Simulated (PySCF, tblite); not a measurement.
**C4H12GeO3Si: geometry, infrared bands and NMR shifts**

Aim: predict the infrared bands and NMR shifts of C4H12GeO3Si (`CC[C@@]1([O][GeH3])CO[SiH2]O1`).

The runs use tblite 0.8.0 and PySCF 2.14.0, with density-fitted response routines of our own; the level of theory stands in each step. All values are computed, except where a source is named. Atoms are numbered from 0 throughout.

## Step 1: Starting geometry

21 atoms, charge 0, multiplicity 1; geometry from: force field or distance geometry start.

Bonds of the start (Å): C0–C1 1.53, C1–C2 1.53, C2–O3 1.38, O3–Ge4 1.76, C2–C5 1.50, C5–O6 1.39, O6–Si7 1.73, Si7–O8 1.71, O8–C2 1.37, C0–H9 1.11, C0–H10 1.12, C0–H11 1.10, C1–H12 1.09, C1–H13 1.10, Ge4–H14 1.54, Ge4–H15 1.56, Ge4–H16 1.57, C5–H17 1.13, C5–H18 1.09, Si7–H19 1.46, Si7–H20 1.46.

## Step 2: Optimising the geometry with GFN2-xTB

The job: settings as JSON, then the geometry in Å.

```
{"job": {"kind": "relax", "xc": "GFN2-xTB", "basis": "xTB"}, "charge": 0, "multiplicity": 1}
C      2.437800    -0.789300     0.068400
C      1.144600    -0.910700    -0.738000
C      0.066500    -0.022500    -0.119900
O      0.564200     1.261800    -0.201500
Ge    -0.460000     2.541700     0.437600
C     -1.130400    -0.207200    -1.012400
O     -2.296500    -0.131600    -0.263500
Si    -1.781100    -1.131700     1.055800
O     -0.182500    -0.518500     1.128900
H      2.200000    -0.611800     1.139700
H      3.033500     0.051500    -0.379800
H      3.010300    -1.722200    -0.070700
H      1.306100    -0.559000    -1.754800
H      0.794700    -1.957100    -0.766900
H     -1.346900     2.147500     1.638900
H     -1.325200     3.185500    -0.683000
H      0.489700     3.698500     0.918200
H     -1.082600    -1.286700    -1.355500
H     -1.136900     0.419700    -1.902800
H     -1.741400    -2.516100     0.599600
H     -2.572900    -0.925000     2.261200
```

Command:

```sh
> OMP_NUM_THREADS=1 python probes_run.py task.json out
```

One launch serves the whole session: the jobs run in the order shown.

Standard output:

```text
step      E/eV     max force
  0    -833.85159    2.645
  1    -834.21133    1.285
  2    -834.38163    0.773
  3    -834.43560    0.593
  4    -834.50942    0.488
  5    -834.53878    0.452
  6    -834.58522    0.475
  7    -834.61536    0.466
  8    -834.64926    0.474
  9    -834.67789    0.410
 10    -834.70069    0.407
 11    -834.71896    0.287
 12    -834.73692    0.364
 13    -834.75554    0.421
 14    -834.77348    0.410
 15    -834.78615    0.330
 16    -834.79568    0.212
 17    -834.80485    0.254
 18    -834.81337    0.271
 19    -834.82199    0.265
 20    -834.83127    0.214
 21    -834.84075    0.206
 22    -834.84958    0.230
 23    -834.85699    0.189
 24    -834.86316    0.188
 25    -834.86897    0.183
 26    -834.87432    0.185
 27    -834.87882    0.131
 28    -834.88237    0.129
 29    -834.88534    0.124
 30    -834.88800    0.173
 31    -834.89057    0.152
 32    -834.89326    0.122
 33    -834.89651    0.130
 34    -834.89878    0.122
 35    -834.90150    0.111
 36    -834.90430    0.104
 37    -834.90744    0.116
 38    -834.91038    0.122
 39    -834.91287    0.110
 40    -834.91503    0.109
 41    -834.91741    0.120
 42    -834.92028    0.127
 43    -834.92329    0.138
 44    -834.92511    0.134
 45    -834.92745    0.114
 46    -834.92913    0.106
 47    -834.93210    0.109
 48    -834.93439    0.120
 49    -834.93771    0.139
 50    -834.94035    0.111
 51    -834.94251    0.093
 52    -834.94381    0.081
 53    -834.94495    0.091
 54    -834.94624    0.100
 55    -834.94748    0.086
 56    -834.94851    0.080
 57    -834.94932    0.065
 58    -834.95026    0.079
 59    -834.95150    0.092
 60    -834.95303    0.089
 61    -834.95440    0.092
 62    -834.95568    0.084
 63    -834.95721    0.106
 64    -834.95949    0.122
 65    -834.96260    0.126
 66    -834.96583    0.151
 67    -834.96550    0.220
 68    -834.97067    0.122
 69    -834.97339    0.115
 70    -834.98042    0.101
 71    -834.98239    0.111
 72    -834.98476    0.108
 73    -834.98663    0.104
 74    -834.98980    0.115
 75    -834.99291    0.127
 76    -834.99554    0.123
 77    -834.99763    0.127
 78    -834.99943    0.098
 79    -835.00193    0.083
 80    -835.00474    0.131
 81    -835.00885    0.146
 82    -835.01249    0.142
 83    -835.01294    0.194
 84    -835.01860    0.096
 85    -835.02111    0.087
 86    -835.02700    0.153
 87    -835.02970    0.181
 88    -835.03485    0.135
 89    -835.03900    0.170
 90    -835.04153    0.170
 91    -835.04457    0.117
 92    -835.04662    0.088
 93    -835.05117    0.125
 94    -835.05437    0.134
 95    -835.05845    0.127
 96    -835.06153    0.146
 97    -835.06452    0.135
 98    -835.06714    0.145
 99    -835.06852    0.103
100    -835.07067    0.096
101    -835.07188    0.097
102    -835.07350    0.088
103    -835.07557    0.104
104    -835.07823    0.099
105    -835.08054    0.109
106    -835.08249    0.091
107    -835.08428    0.086
108    -835.08574    0.088
109    -835.08701    0.083
110    -835.08835    0.089
111    -835.09060    0.088
112    -835.09318    0.117
113    -835.09655    0.113
114    -835.09966    0.121
115    -835.10276    0.125
116    -835.10634    0.184
117    -835.11039    0.172
118    -835.11642    0.149
119    -835.12024    0.162
120    -835.12329    0.149
121    -835.12676    0.141
122    -835.12881    0.127
123    -835.13040    0.091
124    -835.13136    0.070
125    -835.13246    0.070
126    -835.13367    0.060
127    -835.13441    0.054
128    -835.13497    0.044
129    -835.13565    0.076
130    -835.13657    0.087
131    -835.13765    0.081
132    -835.13872    0.073
133    -835.13966    0.059
134    -835.14050    0.071
135    -835.14133    0.073
136    -835.14203    0.040
137    -835.14247    0.036
138    -835.14270    0.031
139    -835.14287    0.036
140    -835.14305    0.035
141    -835.14322    0.030
142    -835.14337    0.028
143    -835.14350    0.025
144    -835.14363    0.022
145    -835.14375    0.025
146    -835.14387    0.026
147    -835.14400    0.026
148    -835.14413    0.027
149    -835.14425    0.027
150    -835.14440    0.026
151    -835.14458    0.030
152    -835.14479    0.028
153    -835.14497    0.025
154    -835.14511    0.028
155    -835.14523    0.025
156    -835.14537    0.022
157    -835.14551    0.023
158    -835.14563    0.026
159    -835.14571    0.027
160    -835.14579    0.021
161    -835.14588    0.019
162    -835.14601    0.026
163    -835.14616    0.034
164    -835.14632    0.031
165    -835.14646    0.022
166    -835.14657    0.019
167    -835.14665    0.019
168    -835.14671    0.016
169    -835.14676    0.015
170    -835.14680    0.012
171    -835.14685    0.016
172    -835.14691    0.015
173    -835.14699    0.021
174    -835.14710    0.017
175    -835.14720    0.021
176    -835.14731    0.022
177    -835.14742    0.021
178    -835.14754    0.021
179    -835.14764    0.020
180    -835.14773    0.016
181    -835.14780    0.020
182    -835.14786    0.016
183    -835.14791    0.014
184    -835.14794    0.013
185    -835.14796    0.009
```

The steps of the relaxation: (not every step is listed)

| step | energy from step 0 (eV) | largest force (eV/Å) |
| --- | --- | --- |
| 0 | 0.0000 | 2.6446 |
| 1 | -0.3597 | 1.2851 |
| 2 | -0.5300 | 0.7735 |
| 3 | -0.5840 | 0.5929 |
| 4 | -0.6578 | 0.4878 |
| 5 | -0.6872 | 0.4524 |
| 6 | -0.7336 | 0.4747 |
| 7 | -0.7638 | 0.4659 |
| 8 | -0.7977 | 0.4736 |
| 25 | -1.0174 | 0.1828 |
| 42 | -1.0687 | 0.1270 |
| 59 | -1.0999 | 0.0921 |
| 76 | -1.1440 | 0.1230 |
| 93 | -1.1996 | 0.1249 |
| 110 | -1.2368 | 0.0892 |
| 127 | -1.2828 | 0.0545 |
| 144 | -1.2920 | 0.0220 |
| 161 | -1.2943 | 0.0195 |
| 178 | -1.2960 | 0.0210 |
| 180 | -1.2961 | 0.0164 |
| 181 | -1.2962 | 0.0196 |
| 182 | -1.2963 | 0.0161 |
| 183 | -1.2963 | 0.0143 |
| 184 | -1.2963 | 0.0128 |
| 185 | -1.2964 | 0.0088 |

Distances of close pairs at the start and the end, largest changes first:

| bond | before (Å) | after (Å) | change (Å) |
| --- | --- | --- | --- |
| O6–Si7 | 1.734 | 1.634 | -0.100 |
| Ge4–H16 | 1.572 | 1.496 | -0.076 |
| Si7–O8 | 1.714 | 1.643 | -0.071 |
| Ge4–H15 | 1.555 | 1.499 | -0.056 |
| Ge4–H14 | 1.544 | 1.496 | -0.049 |
| C2–O8 | 1.367 | 1.412 | +0.046 |
| C2–C5 | 1.504 | 1.547 | +0.043 |
| C5–H17 | 1.134 | 1.091 | -0.042 |

The end geometry stands in the next job.

## Step 3: Harmonic vibrations with GFN2-xTB

The job: settings as JSON, then the geometry in Å.

```
{"job": {"kind": "ir", "xc": "GFN2-xTB", "basis": "xTB"}, "charge": 0, "multiplicity": 1}
C      2.179790    -0.631353     0.382256
C      1.109598    -0.881841    -0.670327
C     -0.108424     0.034333    -0.490949
O      0.231604     1.351865    -0.689761
Ge     0.005414     2.451706     0.679965
C     -1.247261    -0.393680    -1.446482
O     -2.064313    -1.303402    -0.770656
Si    -1.882055    -1.172425     0.848186
O     -0.631270    -0.107967     0.813377
H      1.771021    -0.788597     1.377992
H      2.538533     0.393836     0.309788
H      3.019496    -1.305867     0.233175
H      1.513346    -0.694146    -1.666932
H      0.756533    -1.913684    -0.615938
H      0.832545     2.027546     1.851951
H     -1.446567     2.588657     1.027427
H      0.534053     3.686422     0.021484
H     -0.859460    -0.863557    -2.351871
H     -1.823896     0.496419    -1.719600
H     -1.443226    -2.454448     1.375378
H     -2.994382    -0.502874     1.501063
```

Standard output:

```text
mode    cm-1     km/mol
  1      58.7      0.72
  2      64.7      0.20
  3     117.3      0.61
  4     135.0      5.55
  5     140.9     13.80
  6     196.6      0.55
  7     224.1      2.82
  8     230.6      3.86
  9     293.9     14.45
 10     346.8      5.53
 11     404.4     13.08
 12     465.2     11.83
 13     498.2      1.93
 14     512.3     20.38
 15     544.7     29.98
 16     589.0     60.07
 17     617.8    129.72
 18     639.9    124.62
 19     650.4    154.50
 20     689.7     40.48
 21     759.0    264.79
 22     781.8     15.57
 23     810.0    159.72
 24     814.5    187.64
 25     819.7    113.47
 26     826.7     44.11
 27     830.4    227.96
 28     896.1     92.48
 29     954.7     56.62
 30    1001.8    110.04
 31    1032.8     51.34
 32    1069.8     43.03
 33    1113.3     89.95
 34    1127.3     36.53
 35    1136.2    105.30
 36    1171.8     44.23
 37    1227.2     85.81
 38    1253.1     19.09
 39    1300.9     10.67
 40    1326.5      2.36
 41    1401.4      3.07
 42    1460.0      0.81
 43    1479.3      1.92
 44    1489.0      3.14
 45    1495.9      7.64
 46    1954.9     65.96
 47    2027.2    462.00
 48    2059.2    471.43
 49    2333.4    387.97
 50    2359.8    110.25
 51    2929.8     47.09
 52    2974.3     35.02
 53    2977.2     13.39
 54    2985.0     37.68
 55    3023.1     34.16
 56    3033.7     43.56
 57    3035.7     21.77
```

Which atoms move in the most intense modes:

| cm⁻¹ | km/mol | atoms |
| --- | --- | --- |
| 650 | 154.5 | O3 16 %, C5 14 %, C2 10 % |
| 759 | 264.8 | H16 35 %, H14 28 %, H15 23 % |
| 810 | 159.7 | H20 34 %, H19 31 % |
| 814 | 187.6 | H14 47 %, H16 31 %, H15 14 % |
| 830 | 228.0 | O6 34 %, Si7 26 % |
| 2027 | 462.0 | H14 52 %, H15 41 % |
| 2059 | 471.4 | H16 76 %, H14 20 % |
| 2333 | 388.0 | H19 57 %, H20 39 % |

## Step 4: NMR shieldings: PBE0/pcSseg-1

The job, as its differences from that of step 3:

```diff
@@ -1,2 +1,2 @@
-{"job": {"kind": "ir", "xc": "GFN2-xTB", "basis": "xTB"}, "charge": 0, "multiplicity": 1}
+{"job": {"kind": "nmr", "xc": "PBE0", "basis": "pcSseg-1"}, "charge": 0, "multiplicity": 1}
 C      2.179790    -0.631353     0.382256
```

Method: GIAO PBE0/pcSseg-1 NMR shielding, non-relativistic, gas phase.

Standard output:

```text
coarse grid: 79752 points
cycle   1  E = -2750.5421753255  dE =  7.895e-01  |g| = 1.391e+00  |ddm| = 4.227e+00
cycle   2  E = -2750.2333258628  dE =  3.088e-01  |g| = 1.887e+00  |ddm| = 2.235e+00
cycle   3  E = -2750.7902570654  dE = -5.569e-01  |g| = 2.136e-01  |ddm| = 1.554e+00
cycle   4  E = -2750.7969658446  dE = -6.709e-03  |g| = 8.191e-02  |ddm| = 1.874e-01
cycle   5  E = -2750.7978654359  dE = -8.996e-04  |g| = 2.338e-02  |ddm| = 7.006e-02
cycle   6  E = -2750.7979545138  dE = -8.908e-05  |g| = 6.114e-03  |ddm| = 2.099e-02
cycle   7  E = -2750.7979601610  dE = -5.647e-06  |g| = 6.683e-04  |ddm| = 4.684e-03
final grid: 167888 points
cycle   8  E = -2750.7979542149  dE = -1.432e-07  |g| = 7.860e-04  |ddm| = 3.062e-03
cycle   9  E = -2750.7979540970  dE =  1.178e-07  |g| = 1.148e-03  |ddm| = 1.540e-03
cycle  10  E = -2750.7979543271  dE = -2.301e-07  |g| = 1.111e-04  |ddm| = 8.785e-04
cycle  11  E = -2750.7979543294  dE = -2.292e-09  |g| = 2.353e-05  |ddm| = 1.166e-04
cycle  12  E = -2750.7979543295  dE = -8.095e-11  |g| = 6.130e-06  |ddm| = 2.019e-05
converged SCF energy = -2750.7979543295

GIAO shielding tensors (ppm)
atom      isotropic    diamagn.    paramagn.     s11        s22        s33       span
  0 C      178.072     247.284     -69.212    169.984    177.402    186.829     16.844
  1 C      148.882     250.101    -101.219    130.731    147.636    168.280     37.549
  2 C       81.456     243.509    -162.054     65.773     74.080    104.514     38.741
  3 O      271.296     405.524    -134.229    191.299    274.942    347.646    156.347
  4 Ge    1437.393    2756.326   -1318.933   1301.063   1395.538   1615.579    314.515
  5 C      108.347     247.682    -139.335     84.145    103.664    137.232     53.087
  6 O      304.003     396.146     -92.142    240.540    292.124    379.346    138.806
  7 Si     355.033     882.544    -527.510    335.203    341.415    388.482     53.280
  8 O      228.690     404.642    -175.951    142.811    261.226    282.033    139.222
  9 H       30.261      31.537      -1.276     25.440     30.294     35.048      9.608
 10 H       30.301      31.050      -0.748     24.974     30.696     35.233     10.259
 11 H       30.723      28.464       2.259     25.699     27.596     38.875     13.176
 12 H       29.999      32.264      -2.265     25.510     28.883     35.603     10.093
 13 H       29.980      33.147      -3.167     25.080     30.487     34.372      9.292
 14 H       26.659      30.048      -3.389     19.283     24.153     36.541     17.258
 15 H       26.777      30.069      -3.292     19.392     23.567     37.372     17.980
 16 H       27.206      29.232      -2.026     20.279     22.381     38.960     18.681
 17 H       27.604      30.836      -3.232     24.140     27.475     31.195      7.055
 18 H       27.832      31.734      -3.902     23.578     28.280     31.638      8.060
 19 H       26.694      30.575      -3.881     22.903     23.981     33.199     10.296
 20 H       26.518      30.284      -3.765     22.625     24.077     32.852     10.227
```

Wall time 2.9 min (1 thread of Intel Xeon at 2.50GHz, shared host); peak memory 1.1 GiB.

The references, computed at this level on geometries of the same kind, shield at (ppm): ¹H TMS 31.72, ¹³C TMS 186.9, ²⁹Si TMS 349.2, ¹⁷O H2O 336.1, ⁷³Ge GeMe4 1331. Their shielding less the atom's gives the shift. The references are single molecules in the gas phase, so shifts against H2O, NH3, PH3, H3PO4 or CFCl3 are not on the usual liquid scales and can be off by tens of ppm. Atoms listed in one row are averaged.

| atoms | environment | σ (ppm) | δ (ppm) |
| --- | --- | --- | --- |
| C2 | sp3 carbon bearing two oxygens | 81.5 | 105.5 |
| C5 | sp3 CH2 bonded to O | 108.3 | 78.6 |
| C1 | sp3 CH2 | 148.9 | 38.0 |
| C0 | methyl carbon | 178.1 | 8.9 |
| H20 | hydrogen on a silicon bonded to 2 O, in a 5-membered ring | 26.52 | 5.20 |
| H19 | hydrogen on a silicon bonded to 2 O, in a 5-membered ring | 26.69 | 5.02 |
| H14, H15, H16 | hydrogen on a germanium bonded to O | 26.88 | 4.84 |
| H17 | hydrogen on an sp3 CH2 bonded to O | 27.60 | 4.11 |
| H18 | hydrogen on an sp3 CH2 bonded to O | 27.83 | 3.88 |
| H13 | hydrogen on an sp3 CH2 | 29.98 | 1.74 |
| H12 | hydrogen on an sp3 CH2 | 30.00 | 1.72 |
| H9, H10, H11 | hydrogen on a methyl carbon | 30.43 | 1.29 |
| O8 | oxygen bonded to C, Si, in a 5-membered ring | 228.7 | 107.4 |
| O3 | oxygen bonded to C, Ge | 271.3 | 64.8 |
| O6 | oxygen bonded to C, Si, in a 5-membered ring | 304.0 | 32.1 |
| Ge4 | germanium bonded to O, 3 H | 1437 | -106 |
| Si7 | silicon bonded to 2 O, 2 H, in a 5-membered ring | 355.0 | -5.9 |

Charges from the same density, by scheme (e):

| atoms | Mulliken | IAO | Hirshfeld | ESP fit |
| --- | --- | --- | --- | --- |
| C0 | -0.26 | -0.42 | -0.12 | -0.35 |
| C1 | -0.16 | -0.27 | -0.08 | 0.06 |
| C2 | 0.18 | 0.39 | 0.14 | 0.48 |
| O3 | -0.70 | -0.61 | -0.23 | -0.51 |
| Ge4 | 0.53 | 0.73 | 0.37 | 0.42 |
| C5 | 0.22 | -0.08 | -0.01 | -0.13 |
| O6 | -0.62 | -0.66 | -0.24 | -0.43 |
| Si7 | 0.99 | 1.21 | 0.47 | 0.75 |
| O8 | -0.67 | -0.66 | -0.21 | -0.42 |

Mayer bond orders: C0–C1 1.05, C1–C2 0.96, C2–O3 0.92, O3–Ge4 0.77, C2–C5 1.01, C5–O6 0.88, O6–Si7 1.00, Si7–O8 0.91, O8–C2 0.83.

Ring of atoms C2, C5, O6, Si7, O8: NICS(0) -7.1, NICS(1) -2.3, NICS(1)zz -3.7 ppm (means of both faces).

## Step 5: What came out

| quantity | value |
| --- | --- |
| strongest single infrared mode (GFN2-xTB) | 2059 cm⁻¹, 471 km/mol |
| zero-point energy (GFN2-xTB) | 95.3 kcal/mol |
| ¹³C shifts against TMS (PBE0/pcSseg-1) | 105.5, 78.6, 38.0, 8.9 ppm |
| ¹H shifts against TMS (PBE0/pcSseg-1, means over atoms taken as alike) | 5.20, 5.02, 4.84, 4.11, 3.88, 1.74, 1.72, 1.29 ppm |
| ¹⁷O shifts against H2O (PBE0/pcSseg-1) | 107.4, 64.8, 32.1 ppm |
| ⁷³Ge shifts against GeMe4 (PBE0/pcSseg-1) | -106 ppm |
| ²⁹Si shifts against TMS (PBE0/pcSseg-1) | -5.9 ppm |

Relaxing lowered the energy by 1.296 eV in 185 steps; the close pair that moved most is O6–Si7, from 1.734 to 1.634 Å. All 57 modes are real, so the xTB geometry is a minimum. The strongest single mode, at 2059 cm⁻¹, moves mainly H16. Unscaled tight-binding wavenumbers are off by several per cent, some by more. Its intensities can rank the bands wrongly. At PBE0/pcSseg-1: The widest tensor belongs to Ge4: span 315 ppm, with a paramagnetic part of -1319 ppm. Spin-orbit coupling is left out, which matters for shieldings and couplings at and beside the heavy atoms.
